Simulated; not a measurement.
# Sm2C3: the cost of one run

Method: DFT PBE, scalar-relativistic, plane waves, PAW; 4f electrons in the core of a trivalent norm-conserving potential.

1 further run of the same task is left out (set aside as unsound or not needed). Runs told in other sessions of the task aren't counted.

### 1 The structure to begin with

Symmetry: I4/mmm, No. 139, tetragonal system. The conventional cell has a = 5.381 Å, b = 5.381 Å, c = 7.842 Å, α = 90.00°, β = 90.00°, γ = 90.00°. Sm (site symmetry mmm) has 2 C at 2.69 Å in its first shell of neighbours. Around C (site symmetry 4mm) lie 1 C at 2.25 Å. Around C (site symmetry 4/mmm) lie 2 C at 2.25 Å and 4 Sm at 2.69 Å.

Coordinates:

```cif
data_structure
_symmetry_space_group_name_H-M 'I4/mmm'
_symmetry_Int_Tables_number 139
_cell_length_a 5.3806
_cell_length_b 5.3806
_cell_length_c 7.8416
_cell_angle_alpha 90.000
_cell_angle_beta 90.000
_cell_angle_gamma 90.000
_cell_volume 227.02
loop_
_atom_site_label
_atom_site_type_symbol
_atom_site_symmetry_multiplicity
_atom_site_Wyckoff_symbol
_atom_site_fract_x
_atom_site_fract_y
_atom_site_fract_z
_atom_site_occupancy
Sm1 Sm 4 c 0.00000 0.50000 0.00000 1
C1 C 4 e 0.50000 0.50000 0.21291 1
C2 C 2 a 0.00000 0.00000 0.00000 1
```

A structure generator made this guess: random cell by space group and Wyckoff sites (I4/mmm, No. 139). The dimensions are guesses.

### 2 Probe: one point on a coarse mesh

input.yaml

```yaml
crystal:
  lattice:
    - [-2.69030758, 2.69030758, 3.92078173]
    - [2.69030758, -2.69030758, 3.92078173]
    - [2.69030758, 2.69030758, -3.92078173]
  atoms:
    - { symbol: Sm, position: [0.5, 0.0, 0.5] }
    - { symbol: Sm, position: [0.0, 0.5, 0.5] }
    - { symbol: C, position: [0.71291247, 0.71291247, 0.0] }
    - { symbol: C, position: [0.28708753, 0.28708753, 0.0] }
    - { symbol: C, position: [0.0, 0.0, 0.0] }
basis:
  ecutwfc: 690
kpoints:
  mp_grid: { grid: [4, 4, 4] }
hamiltonian:
  xc: pbe
  pseudopotentials:
    kind: paw
    paw: { Sm: "pseudopotentials/pbe/nc/lanthanide_3plus/Sm.nc.paw" }
scf:
  occupations: { method: gaussian, width: 0.1 }
  lower_state_search: "off"
output:
  forces: true
  stress: true
  eigenvalues: true
```

Run with:

```bash
$ dft run input.yaml --threads 1 --pin off --max-ram 2560MiB --backend cpu --events-out ev --progress --plain --runs-dir out
```

What time and memory should one allow on 1 thread of Intel Xeon at 2.50GHz (Skylake/Cascade Lake), shared host?

About 9.3 s, with a peak of 0.42 GiB.
